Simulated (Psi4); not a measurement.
# MP2/def2-SVPD (density fitting, core potential, density fitting for correlation, sweep point 2) run of SnH2O2 (SMILES [OH][Sn][OH])

Aim: the vertical ionisation energy of SnH2O2 at MP2/def2-SVPD (density fitting, core potential, density fitting for correlation, sweep point 2), from 2 runs. The job is set up through a Python script.

Program for the calculation: Psi4 1.11.

## 1. The system as given

SnH2O2: 5 atoms, total charge 0, spin state singlet. As SMILES, `[OH][Sn][OH]`. Geometry: relaxed at PBE0-D4/def2-TZVP. This is one conformer, not always the lowest.

Bond lengths: O1–Sn2 1.987 Å, Sn2–O3 1.966 Å, O1–H4 0.960 Å, O3–H5 0.964 Å. Angles: O1–Sn2–O3 91.9°, Sn2–O1–H4 116.9°, Sn2–O3–H5 111.9°.

## 2. The energy at MP2/def2-SVPD (density fitting, core potential, density fitting for correlation, sweep point 2)

job.py reads:

```python
import psi4

psi4.set_memory('1600 MB')
psi4.set_num_threads(1)
psi4.core.set_output_file('run.log', False)

mol = psi4.geometry("""
O     -0.984300     0.177800    -0.613800
Sn    -0.153700    -0.943900     0.800900
O      1.561800     0.002900     0.636100
H     -1.901200    -0.005600    -0.831400
H      1.527200     0.695100    -0.033300
units angstrom
symmetry c1
""")

psi4.set_options({
    'basis': 'def2-SVPD',
    'puream': True,
    'scf_type': 'df',
    'num_frozen_docc': 6,
})

e, wfn = psi4.energy("mp2", molecule=mol, return_wfn=True)
print('E =', round(e, 9))
```

Command:

```sh
$ python job.py
```

run.log (excerpt; [...] marks lines left out):

```text
[...]
    !!!  WARNING: ECP capability is in beta. Please check occupations closely.  !!!
[...]
  Running in c1 symmetry.
[...]
  Nuclear repulsion =  127.037901285481269
[...]
  Multiplicity = 1
[...]
  Nalpha       = 20
  Nbeta        = 20
[...]
    Number of basis functions: 94
[...]
   @DF-RHF iter   1:  -363.90714476039687   -1.92616e+00   8.47712e-03 ADIIS/DIIS
[...]
   @DF-RHF iter  12:  -364.17692432796929   -3.63798e-12   2.99266e-09 DIIS
[...]
    Orbital Energies [Eh]
    ---------------------
    Doubly Occupied:
       1A    -20.542699     2A    -20.535993     3A     -5.882710
       4A     -4.075317     5A     -4.069747     6A     -4.065546
       7A     -1.364324     8A     -1.355288     9A     -1.340253
      10A     -1.335347    11A     -1.329261    12A     -1.267660
      13A     -1.232820    14A     -0.685859    15A     -0.642363
      16A     -0.547318    17A     -0.496660    18A     -0.496468
      19A     -0.470586    20A     -0.369857
[...]
  @DF-RHF Final Energy:  -364.17692432796929
   => Energetics <=
    Nuclear Repulsion Energy =            127.0379012854812686
    One-Electron Energy =                -838.2175011214873166
    Two-Electron Energy =                 347.0026755080367025
    Total Energy =                       -364.1769243279692887
[...]
 Multipole Moments:
 ------------------------------------------------------------------------------------
     Multipole            Electronic (a.u.)      Nuclear  (a.u.)        Total (a.u.)
 ------------------------------------------------------------------------------------
 L = 1.  Multiply by 2.5417464519 to convert [e a0] to [Debye]
 Dipole X            :         -7.2716005            6.3334203           -0.9381802
 Dipole Y            :        -19.1949568           18.6165279           -0.5784289
 Dipole Z            :         15.0579828          -14.9107793            0.1472035
 Magnitude           :                                                    1.1119492
[...]
```

Standard output:

```text
E = -364.688281493
```

It took 3.9 s on 1 thread of Intel Xeon Platinum 8259CL at 2.50GHz (Skylake/Cascade Lake), shared host; peak memory 0.22 GiB.

## 3. The doublet cation, same level

calc.py reads:

```python
import psi4

psi4.set_memory('1600 MB')
psi4.set_num_threads(1)
psi4.set_output_file('run.log', False)

m = psi4.geometry("""
1 2
O     -0.984300     0.177800    -0.613800
Sn    -0.153700    -0.943900     0.800900
O      1.561800     0.002900     0.636100
H     -1.901200    -0.005600    -0.831400
H      1.527200     0.695100    -0.033300
units angstrom
symmetry c1
""")

psi4.set_options({
    'reference': 'uhf',
    'puream': True,
    'scf_type': 'df',
    'num_frozen_docc': 6,
    'maxiter': 150,
})

result = psi4.energy("mp2/def2-SVPD")
print(f'mp2/def2-SVPD energy: {result:.10f} Eh')
for k, v in sorted(psi4.core.scalar_variables().items()):
    print(f'{k:45s} {v:18.10f}')
```

Command:

```sh
$ python calc.py
```

run.log (excerpt; [...] marks lines left out):

```text
[...]
    !!!  WARNING: ECP capability is in beta. Please check occupations closely.  !!!
[...]
  Running in c1 symmetry.
[...]
  Nuclear repulsion =  127.037901285481269
[...]
  Multiplicity = 2
[...]
  Nalpha       = 20
  Nbeta        = 19
[...]
    Number of basis functions: 94
[...]
   @DF-UHF iter   1:  -363.58703324837205   -1.60605e+00   7.80235e-03 ADIIS/DIIS
[...]
   @DF-UHF iter  22:  -363.84226388716831   -1.26192e-11   9.62805e-09 DIIS
[...]
   @S^2 Observed:                8.369075358E-01
[...]
    Orbital Energies [Eh]
    ---------------------
    Alpha Occupied:
       1A    -20.874000     2A    -20.756729     3A     -6.163631
       4A     -4.354816     5A     -4.352189     6A     -4.345101
       7A     -1.660819     8A     -1.627792     9A     -1.620075
      10A     -1.614057    11A     -1.610598    12A     -1.578011
      13A     -1.468296    14A     -0.977602    15A     -0.900900
      16A     -0.863163    17A     -0.807373    18A     -0.739549
      19A     -0.689561    20A     -0.658516
    Alpha Virtual:
      21A     -0.205237    22A     -0.141345    23A     -0.094439
      24A     -0.081254    25A     -0.032877    26A     -0.005239
[...]
  @DF-UHF Final Energy:  -363.84226388716831
   => Energetics <=
    Nuclear Repulsion Energy =            127.0379012854812686
    One-Electron Energy =                -827.5759558518795984
    Two-Electron Energy =                 336.6957906792300719
    Total Energy =                       -363.8422638871683148
  UHF NO Occupations:
  HONO-2 :   18  A 1.9992290
  HONO-1 :   19  A 1.9582812
[...]
 Multipole Moments:
 ------------------------------------------------------------------------------------
     Multipole            Electronic (a.u.)      Nuclear  (a.u.)        Total (a.u.)
 ------------------------------------------------------------------------------------
 L = 1.  Multiply by 2.5417464519 to convert [e a0] to [Debye]
 Dipole X            :         -7.8162292            6.3334203           -1.4828089
 Dipole Y            :        -19.1097181           18.6165279           -0.4931902
 Dipole Z            :         14.7453236          -14.9107793           -0.1654556
 Magnitude           :                                                    1.5714116
[...]
```

The script printed:

```text
mp2/def2-SVPD energy: -364.3168112462 Eh
CURRENT CORRELATION ENERGY                         -0.4745473591
CURRENT ENERGY                                   -364.3168112462
CURRENT REFERENCE ENERGY                         -363.8422638872
CUSTOM SCS-MP2 CORRELATION ENERGY                  -0.4571585224
CUSTOM SCS-MP2 TOTAL ENERGY                      -364.2994224096
DD SOLVATION ENERGY                                 0.0000000000
HF KINETIC ENERGY                                 232.8615260567
HF POTENTIAL ENERGY                              -596.7037899439
HF TOTAL ENERGY                                  -363.8422638872
HF VIRIAL RATIO                                     2.5624833782
MP2 CORRELATION ENERGY                             -0.4745473591
MP2 DOUBLES ENERGY                                 -0.4745473591
MP2 OPPOSITE-SPIN CORRELATION ENERGY               -0.3449723878
MP2 SAME-SPIN CORRELATION ENERGY                   -0.1295749713
MP2 SINGLES ENERGY                                 -0.0000000000
MP2 TOTAL ENERGY                                 -364.3168112462
NUCLEAR REPULSION ENERGY                          127.0379012855
ONE-ELECTRON ENERGY                              -827.5759558519
PCM POLARIZATION ENERGY                             0.0000000000
PE ENERGY                                           0.0000000000
SCF ITERATION ENERGY                             -363.8422638872
SCF ITERATIONS                                     22.0000000000
SCF TOTAL ENERGY                                 -363.8422638872
SCS-MP2 CORRELATION ENERGY                         -0.4571585224
SCS-MP2 TOTAL ENERGY                             -364.2994224096
TWO-ELECTRON ENERGY                               336.6957906792
```

Wall time 4.2 s (1 thread of Intel Xeon Platinum 8259CL at 2.50GHz (Skylake/Cascade Lake), shared host); peak memory 0.22 GiB.

## 4. Summary of results

Level: MP2/def2-SVPD (density fitting, core potential, density fitting for correlation, sweep point 2), 6 core orbitals frozen.

```
                                                                  quantity          value
                                              singlet SnH2O2: total energy  -364.68828 Eh
                       singlet SnH2O2: HOMO energy (Hartree–Fock orbitals)      -10.06 eV
                       singlet SnH2O2: LUMO energy (Hartree–Fock orbitals)        0.62 eV
                     singlet SnH2O2: HOMO–LUMO gap (Hartree–Fock orbitals)       10.69 eV
               singlet SnH2O2: correlation energy (6 core orbitals frozen)     -511.4 mEh
                                              doublet cation: total energy  -364.31681 Eh
doublet cation: HOMO energy (Hartree–Fock orbitals) (highest over α and β)      -17.73 eV
 doublet cation: LUMO energy (Hartree–Fock orbitals) (lowest over α and β)       -7.89 eV
               doublet cation: correlation energy (6 core orbitals frozen)     -474.5 mEh
                         doublet cation: ⟨S²⟩ of the reference determinant          0.837
                        vertical ionisation energy (to the doublet cation)      10.108 eV
```

In words: The vertical ionisation energy comes to 10.11 eV (233 kcal/mol).
